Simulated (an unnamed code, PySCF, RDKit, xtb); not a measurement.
# CH4AlGaSn: a search for the lowest isomer, part 2 of 3

Task: start from the formula CH4AlGaSn, draw up candidate structures, narrow them down in stages, and characterise the one that lies lowest at 298.15 K.

xtb, the unnamed code and PySCF; isolated molecules.

### Step 6. Third filter: density-functional geometries

6 candidates are relaxed at PBE0-D3(BJ)/def2-SVP (chosen among the lowest in one piece). The first, c922a:

input.yaml

```yaml
crystal:
  periodic: [false, false, false]
  atoms:
    - symbol: C
      position_ang: [-0.772357, 0.578063, -0.085802]
    - symbol: Al
      position_ang: [-0.584995, -0.819882, 1.368846]
    - symbol: Ga
      position_ang: [-0.515443, -1.123819, -1.575465]
    - symbol: Sn
      position_ang: [0.373284, 1.892315, 1.097750]
    - symbol: H
      position_ang: [-1.732652, -1.076403, 2.392023]
    - symbol: H
      position_ang: [0.040464, -2.167794, 0.747556]
    - symbol: H
      position_ang: [-1.510155, 1.123043, -0.708185]
    - symbol: H
      position_ang: [0.804938, -0.053333, 2.090716]
basis:
  gaussian: {orbitals: def2-SVP}
hamiltonian: {xc: {name: PBE0}, dispersion: d3bj}
scf: {lower_state_search: "off"}
relax: {f_tol: 0.003}
```

The run is started by

```
$ dft run input.yaml --threads 2 --pin off --max-ram 4350MiB --events-out events.jsonl --progress --plain --runs-dir runs
```

The log of the run:

```text
Warning: RAYON_NUM_THREADS=2 ignored (pool sized by the plan → 2); use --threads N
The last accepted step is kept in runs//last_step.txt (removed where the run ends without a failure and the disk answers)
Functional definition: PBE0
  name "PBE0"
  parameter a = 0.25
  parameter kappa = 0.804
  parameter beta = 0.06672455060314922
  exchange = (1 - a)*pbe_x(kappa = kappa, mu = beta*pi^2/3) + a*exact_x
  correlation = pbe_c(beta = beta)
these checks for a lower state are left out or cut short: stability, starts, cluster_reference, orbital_swaps, neighbouring_geometries, increment
1265 factors; integrals over basis functions are off by at most 3.7e-4 eV
mean field evaluation 1: about -65875.8831 eV, gradient 6.2e1 eV
mean field evaluation 2: about -65821.7256 eV, gradient 1.2e2 eV
mean field evaluation 4: about -65886.0264 eV, gradient 1.5e1 eV
mean field evaluation 8: about -65886.7685 eV, gradient 2.5e-1 eV
mean field evaluation 16: about -65886.7687 eV, gradient 3.0e-5 eV
mean field -65886.76873807 eV, -2421.2940914681 hartree, gradient 3.0e-6 eV, S^2 0.000000; 0 other end points of the search recorded, 0 dependent functions left out
the calculation of the forces begins
reference -65886.76876830 eV, -2421.2940925792 hartree; 38, 38 occupied and 72, 72 virtual orbitals, 1265 factors
relax step   1: F+E_penalty+E_count = -65887.00939725 eV  Δ(F+E_penalty+E_count) = +0.000e0 eV  max|allowed force component| = 8.475e-1 eV/Å  Δτ_max = 0.0000 Å  (17 SCF iters, accepted)
these checks for a lower state are left out or cut short: stability, starts, cluster_reference, orbital_swaps, neighbouring_geometries, increment
1265 factors; integrals over basis functions are off by at most 3.2e-4 eV
mean field -65887.07105151 eV, -2421.3052012821 hartree, gradient 5.7e-6 eV, S^2 0.000000; 0 other end points of the search recorded, 0 dependent functions left out
the calculation of the forces begins
reference -65887.07108139 eV, -2421.3052023803 hartree; 38, 38 occupied and 72, 72 virtual orbitals, 1265 factors
relax step   2: F+E_penalty+E_count = -65887.29646242 eV  Δ(F+E_penalty+E_count) = -2.871e-1 eV  max|allowed force component| = 6.763e-1 eV/Å  Δτ_max = 0.1971 Å  (21 SCF iters, accepted)
these checks for a lower state are left out or cut short: stability, starts, cluster_reference, orbital_swaps, neighbouring_geometries, increment
1265 factors; integrals over basis functions are off by at most 3.3e-4 eV
mean field evaluation 32: about -65887.1892 eV, gradient 2.1e-3 eV
mean field -65887.18920022 eV, -2421.3095431674 hartree, gradient 2.0e-6 eV, S^2 0.000000; 0 other end points of the search recorded, 0 dependent functions left out
the calculation of the forces begins
reference -65887.18923023 eV, -2421.3095442701 hartree; 38, 38 occupied and 72, 72 virtual orbitals, 1265 factors
relax step   3: F+E_penalty+E_count = -65887.41447228 eV  Δ(F+E_penalty+E_count) = -1.180e-1 eV  max|allowed force component| = 3.472e-1 eV/Å  Δτ_max = 0.1228 Å  (21 SCF iters, accepted)
[... 5 lines left out ...]
relax step   4: F+E_penalty+E_count = -65887.43011845 eV  Δ(F+E_penalty+E_count) = -1.565e-2 eV  max|allowed force component| = 2.281e-1 eV/Å  Δτ_max = 0.0751 Å  (21 SCF iters, accepted)
[... 5 lines left out ...]
relax step   5: F+E_penalty+E_count = -65887.44314691 eV  Δ(F+E_penalty+E_count) = -1.303e-2 eV  max|allowed force component| = 7.847e-2 eV/Å  Δτ_max = 0.0440 Å  (21 SCF iters, accepted)
[... 5 lines left out ...]
relax step   6: F+E_penalty+E_count = -65887.44473167 eV  Δ(F+E_penalty+E_count) = -1.585e-3 eV  max|allowed force component| = 4.037e-2 eV/Å  Δτ_max = 0.0163 Å  (22 SCF iters, accepted)
[... 5 lines left out ...]
relax step   7: F+E_penalty+E_count = -65887.44084383 eV  Δ(F+E_penalty+E_count) = +3.888e-3 eV  max|allowed force component| = 1.442e-1 eV/Å  Δτ_max = 0.0468 Å  (21 SCF iters, rejected (line search))
[... 6 lines left out ...]
relax step   8: F+E_penalty+E_count = -65887.44507318 eV  Δ(F+E_penalty+E_count) = -3.415e-4 eV  max|allowed force component| = 1.381e-2 eV/Å  Δτ_max = 0.0090 Å  (16 SCF iters, accepted)
these checks for a lower state are left out or cut short: stability, starts, cluster_reference, orbital_swaps, neighbouring_geometries, increment
1265 factors; integrals over basis functions are off by at most 3.4e-4 eV
mean field -65887.22006784 eV, -2421.3106775312 hartree, gradient 2.2e-6 eV, S^2 0.000000; 0 other end points of the search recorded, 0 dependent functions left out
the calculation of the forces begins
reference -65887.22009795 eV, -2421.3106786380 hartree; 38, 38 occupied and 72, 72 virtual orbitals, 1265 factors
relax step   9: F+E_penalty+E_count = -65887.44508327 eV  Δ(F+E_penalty+E_count) = -1.009e-5 eV  max|allowed force component| = 2.800e-3 eV/Å  Δτ_max = 0.0018 Å  (13 SCF iters, accepted)
Total energy: -65887.44511339 eV, -2421.3189478026 hartree
Atom 0 at    -0.844286     0.529130    -0.085994 Å, force    -0.002800     0.000543     0.002100 eV/Å
Atom 1 at    -0.742236    -0.785091     1.381729 Å, force     0.002233    -0.000379    -0.002402 eV/Å
Atom 2 at    -0.283668    -1.084453    -1.341786 Å, force     0.000394    -0.000841    -0.001404 eV/Å
Atom 3 at     0.553594     1.712996     0.959503 Å, force     0.000735     0.001039     0.000117 eV/Å
Atom 4 at    -1.713477    -1.188063     2.568083 Å, force    -0.000354     0.000090    -0.000092 eV/Å
Atom 5 at    -0.009002    -2.005023     0.503370 Å, force    -0.000841     0.001004     0.001870 eV/Å
Atom 6 at    -1.543787     1.117832    -0.696065 Å, force     0.000845    -0.000521    -0.000299 eV/Å
Atom 7 at     0.685945     0.054862     2.038598 Å, force    -0.000211    -0.000934     0.000110 eV/Å
Dipole moment:     0.124051     0.453209    -0.086094 e Å
Checks for a lower state left out: stability, starts, cluster_reference, orbital_swaps, neighbouring_geometries, increment
```

Run time: 30 s. Hardware: 2 threads of Arm Neoverse V1, shared host.

Energy change by step (eV): 0.0000, -0.2871, -0.4051, -0.4207, -0.4337, -0.4353, -0.4314, -0.4357, -0.4357.

After the run. Bond lengths: C1–Al2 1.973 Å, C1–Ga3 2.120 Å, C1–Sn4 2.109 Å, Al2–H5 1.585 Å, Al2–H6 1.673 Å, C1–H7 1.099 Å, Sn4–H8 1.983 Å. Angles: Al2–C1–Ga3 85.4°, Al2–C1–Sn4 88.3°, Ga3–C1–Sn4 123.1°, C1–Al2–H5 134.0°, C1–Al2–H6 96.8°, Al2–C1–H7 143.4°, Ga3–C1–H7 104.3°, Sn4–C1–H7 113.3°, C1–Sn4–H8 81.1°, H5–Al2–H6 118.4°. H8 bridges Al2 and Sn4 (1.782 and 1.983 Å).

### Step 7. Ranking at PBE0-D3(BJ)/def2-SVP

| label | spin | r2SCAN-D4/def2-SVP (kcal/mol) | PBE0-D3(BJ)/def2-SVP, relaxed (kcal/mol) | time | note |
| --- | --- | --- | --- | --- | --- |
| c922a | singlet | 0.0 | 0.0 | 30 s | H-bridged |
| c658 | singlet | 12.6 | 0.5 | 36 s | H-bridged |
| c568 | singlet | 4.2 | 4.3 | 69 s | H-bridged |
| c721a | singlet | 15.3 | 6.3 | 82 s |  |
| c519a | singlet | 14.3 | 12.3 | 55 s | H-bridged |
| c088ar | singlet | 10.4 | 20.3 | 33 s | H-bridged |

c922a: Bond lengths: C1–Al2 1.973 Å, C1–Ga3 2.120 Å, C1–Sn4 2.109 Å, Al2–H5 1.585 Å, Al2–H6 1.673 Å, C1–H7 1.099 Å, Sn4–H8 1.983 Å. Angles: Al2–C1–Ga3 85.4°, Al2–C1–Sn4 88.3°, Ga3–C1–Sn4 123.1°, C1–Al2–H5 134.0°, C1–Al2–H6 96.8°, Al2–C1–H7 143.4°, Ga3–C1–H7 104.3°, Sn4–C1–H7 113.3°, C1–Sn4–H8 81.1°, H5–Al2–H6 118.4°. H8 bridges Al2 and Sn4 (1.782 and 1.983 Å).

c658: Bond lengths: C1–Al2 1.967 Å, Al2–Ga3 2.664 Å, C1–Sn4 2.242 Å, Sn4–H5 2.024 Å, C1–H6 1.103 Å, Sn4–H7 2.024 Å, C1–H8 1.103 Å. Angles: C1–Al2–Ga3 123.1°, Al2–C1–Sn4 85.1°, Al2–C1–H6 118.5°, Al2–C1–H8 118.5°, Sn4–C1–H6 111.4°, Sn4–C1–H8 111.4°, C1–Sn4–H5 78.4°, C1–Sn4–H7 78.4°, H6–C1–H8 109.5°, H5–Sn4–H7 64.1°. H5 bridges Al2 and Ga3 (2.003 and 2.006 Å); H7 bridges Al2 and Ga3 (2.003 and 2.006 Å).

c568: Bond lengths: C1–Al2 1.994 Å, C1–Ga3 2.208 Å, Al2–Sn4 2.544 Å, Ga3–Sn4 2.895 Å, Sn4–H5 1.971 Å, C1–H6 1.101 Å, Al2–H7 1.585 Å, C1–H8 1.116 Å. Some angles: C1–Al2–Sn4 66.2°, Al2–C1–Ga3 133.8°, C1–Ga3–Sn4 57.3°, Al2–Sn4–Ga3 90.3°, C1–Al2–H7 135.6°, Sn4–Al2–H7 157.7°, Al2–C1–H6 115.2°, Al2–C1–H8 104.4°, Ga3–C1–H6 106.2°, Ga3–C1–H8 78.5°. H5 bridges Al2 and Sn4 (1.831 and 1.971 Å).

c721a: Bond lengths: C1–Al2 1.915 Å, Al2–Ga3 2.642 Å, C1–Sn4 2.293 Å, C1–H5 1.102 Å, C1–H6 1.102 Å, Al2–H7 1.634 Å, Al2–H8 1.634 Å. Some angles: C1–Al2–Ga3 127.4°, Al2–C1–Sn4 83.0°, C1–Al2–H7 127.0°, C1–Al2–H8 127.1°, Ga3–Al2–H7 59.1°, Ga3–Al2–H8 59.2°, Al2–C1–H5 120.6°, Al2–C1–H6 120.5°, Sn4–C1–H5 109.9°, Sn4–C1–H6 109.9°.

### Step 8. Are they minima? Harmonic frequencies

The lowest few in one piece go on as finalists (c519a, c088ar drop out). Harmonic vibrations at PBE0-D3(BJ)/def2-SVP test each finalist and give the zero-point energy and the thermal terms. The first, c922a:

input.yaml

```yaml
crystal:
  periodic: [false, false, false]
  atoms:
    - {symbol: C, position_ang: [-0.844286, 0.529130, -0.085994]}
    - {symbol: Al, position_ang: [-0.742236, -0.785091, 1.381729]}
    - {symbol: Ga, position_ang: [-0.283668, -1.084453, -1.341786]}
    - {symbol: Sn, position_ang: [0.553594, 1.712996, 0.959503]}
    - {symbol: H, position_ang: [-1.713477, -1.188063, 2.568083]}
    - {symbol: H, position_ang: [-0.009002, -2.005023, 0.503370]}
    - {symbol: H, position_ang: [-1.543787, 1.117832, -0.696065]}
    - {symbol: H, position_ang: [0.685945, 0.054862, 2.038598]}
basis:
  gaussian: {orbitals: def2-SVP}
magnetization: {spin_polarized: false}
scf: {lower_state_search: off}
phonons: {}
hamiltonian: {xc: pbe0, dispersion: d3bj}
```

The run is started by

```
$ dft run input.yaml --threads 2 --pin off --max-ram 4350MiB --events-out events.jsonl --progress --plain --runs-dir runs
```

The log of the run, cut to the lines that bear on the results:

```text
Warning: RAYON_NUM_THREADS=2 ignored (pool sized by the plan → 2); use --threads N
[... 2 set-up lines as earlier in the session ...]
[...]
1267 factors; integrals over basis functions are off by at most 3.2e-4 eV
[...]
mean field -65887.22008549 eV, -2421.3106781798 hartree, gradient 4.5e-6 eV, S^2 0.000000; 0 other end points of the search recorded, 0 dependent functions left out
[...]
Atom 6 at    -1.543787     1.117832    -0.696065 Å, force     0.000862    -0.000567    -0.000316 eV/Å
Atom 7 at     0.685945     0.054862     2.038598 Å, force    -0.000272    -0.000989    -0.000131 eV/Å
Dipole moment:     0.124054     0.453208    -0.086094 e Å
Vibrations: 101.41 232.06 269.30 308.28 356.21 498.15 518.66 608.23 641.48 662.27 780.31 793.33 899.20 1201.97 1318.69 1605.36 1941.21 3174.20 cm⁻¹, zero-point energy 0.986313 eV
Checks for a lower state left out: stability, starts, cluster_reference, orbital_swaps, neighbouring_geometries, increment
```

Wall time 2.3 min (2 threads of Arm Neoverse V1, shared host).

### Step 9. Thermal terms of the finalists

At 298.15 K and 1 atm, ideal gas, rigid rotor and harmonic oscillator:

| label | SMILES | spin | point group | lowest mode (cm⁻¹) | zero-point (kcal/mol) | G − E (kcal/mol) |
| --- | --- | --- | --- | --- | --- | --- |
| c922a | [H]1[Sn]2[CH]3[Ga][AlH2]132 ‡ | singlet | C1 | 101 | 22.7 | 1.9 |
| c658 | [Ga][Al]12[H][Sn]([H]1)[CH2]2 ‡ | singlet | Cs | 97 | 24.2 | 3.5 |
| c568 | [H]1[AlH]2[CH2][Ga][Sn]12 ‡ | singlet | C1 | 93 | 24.0 | 2.7 |
| c721a | [Ga][AlH2]1[CH2][Sn]1 ‡ | singlet | Cs | 85 | 23.8 | 2.4 |

Chiral structures get −RT ln 2 for their mirror image.

‡ marks the bonded skeleton alone, with all bonds drawn single: no Lewis structure was assigned that passes a check against the bond lengths.

### Step 10. Last filter: a higher level

Single points at CCSD(T)/def2-SVP + MP2/def2-TZVPP - MP2/def2-SVP on the refined geometries decide the order.

c922a, CCSD(T)/def2-SVP:

input.yaml

```yaml
basis:
  gaussian: {orbitals: def2-SVP}
crystal:
  periodic: [false, false, false]
  atoms:
    - symbol: C
      position_ang: [-0.844286, 0.529130, -0.085994]
    - symbol: Al
      position_ang: [-0.742236, -0.785091, 1.381729]
    - symbol: Ga
      position_ang: [-0.283668, -1.084453, -1.341786]
    - symbol: Sn
      position_ang: [0.553594, 1.712996, 0.959503]
    - symbol: H
      position_ang: [-1.713477, -1.188063, 2.568083]
    - symbol: H
      position_ang: [-0.009002, -2.005023, 0.503370]
    - symbol: H
      position_ang: [-1.543787, 1.117832, -0.696065]
    - symbol: H
      position_ang: [0.685945, 0.054862, 2.038598]
magnetization: {spin_polarized: false, initial_magnetization: 0}
correlation: {method: ccsd_t, frozen_orbitals: {C: 1, H: 0, Al: 5, Ga: 9, Sn: 4}}
```

The run is started by

```
$ dft run input.yaml --threads 2 --pin off --max-ram 4350MiB --events-out events.jsonl --progress --plain --runs-dir runs
```

The log of the run, cut to the lines that bear on the results:

```text
Warning: RAYON_NUM_THREADS=2 ignored (pool sized by the plan → 2); use --threads N
Functional definition: HF
  name "HF"
[...]
1172 factors; integrals over basis functions are off by at most 1.1e-3 eV
[...]
mean field -65805.80770671 eV, -2418.3188284432 hartree, gradient 2.1e-6 eV, S^2 0.000000; 1 other end points of the search recorded, 0 dependent functions left out
19 core orbitals not correlated: weight in the atoms' cores, before any rotation towards them, 1.000 or more for the frozen orbitals, at most 0.000 for the correlated occupied ones
reference -65805.80770671 eV, -2418.3188284432 hartree; 19, 19 occupied and 72, 72 virtual orbitals, 1172 factors
second order -14.04200952 eV of doubles, -0.00000000 eV of singles
cycle   1  -14.10574438 eV  change   -6.4e-2 eV  update   1.4e-1
[...]
cycle  11  -14.85338992 eV  change   -2.2e-5 eV  update   3.8e-5
perturbative correction -0.67072783 eV, -0.0246487930 hartree
Total energy: -65821.33182446 eV, -2418.8893292477 hartree
```

It took 14 s on 2 threads of Arm Neoverse V1, shared host.

### Step 11. c922a at MP2/def2-TZVPP

input.yaml

```yaml
crystal:
  periodic: [false, false, false]
  atoms:
    - {symbol: C, position_ang: [-0.844286, 0.529130, -0.085994]}
    - {symbol: Al, position_ang: [-0.742236, -0.785091, 1.381729]}
    - {symbol: Ga, position_ang: [-0.283668, -1.084453, -1.341786]}
    - {symbol: Sn, position_ang: [0.553594, 1.712996, 0.959503]}
    - {symbol: H, position_ang: [-1.713477, -1.188063, 2.568083]}
    - {symbol: H, position_ang: [-0.009002, -2.005023, 0.503370]}
    - {symbol: H, position_ang: [-1.543787, 1.117832, -0.696065]}
    - {symbol: H, position_ang: [0.685945, 0.054862, 2.038598]}
basis:
  gaussian: {orbitals: def2-TZVPP}
correlation: {method: mp2, frozen_orbitals: {C: 1, H: 0, Al: 5, Ga: 9, Sn: 4}}
```

The run is started by

```
$ dft run input.yaml --threads 2 --pin off --max-ram 4350MiB --events-out events.jsonl --progress --plain --runs-dir runs
```

The log of the run, cut to the lines that bear on the results:

```text
Warning: RAYON_NUM_THREADS=2 ignored (pool sized by the plan → 2); use --threads N
[... 2 set-up lines as earlier in the session ...]
[...]
1550 factors; integrals over basis functions are off by at most 1.2e-3 eV
[...]
mean field -65816.34099450 eV, -2418.7059196296 hartree, gradient 2.1e-6 eV, S^2 0.000000; 3 other end points of the search recorded, 0 dependent functions left out
19 core orbitals not correlated: weight in the atoms' cores, before any rotation towards them, 1.000 or more for the frozen orbitals, at most 0.000 for the correlated occupied ones
reference -65816.34099450 eV, -2418.7059196296 hartree; 19, 19 occupied and 189, 189 virtual orbitals, 1550 factors
second order -21.60607133 eV of doubles, -0.00000000 eV of singles
Total energy: -65837.94706583 eV, -2419.4999281059 hartree
```

Wall time 12 s (2 threads of Arm Neoverse V1, shared host); peak memory 0.66 GiB.

(Part 2 of 3 ends here.)
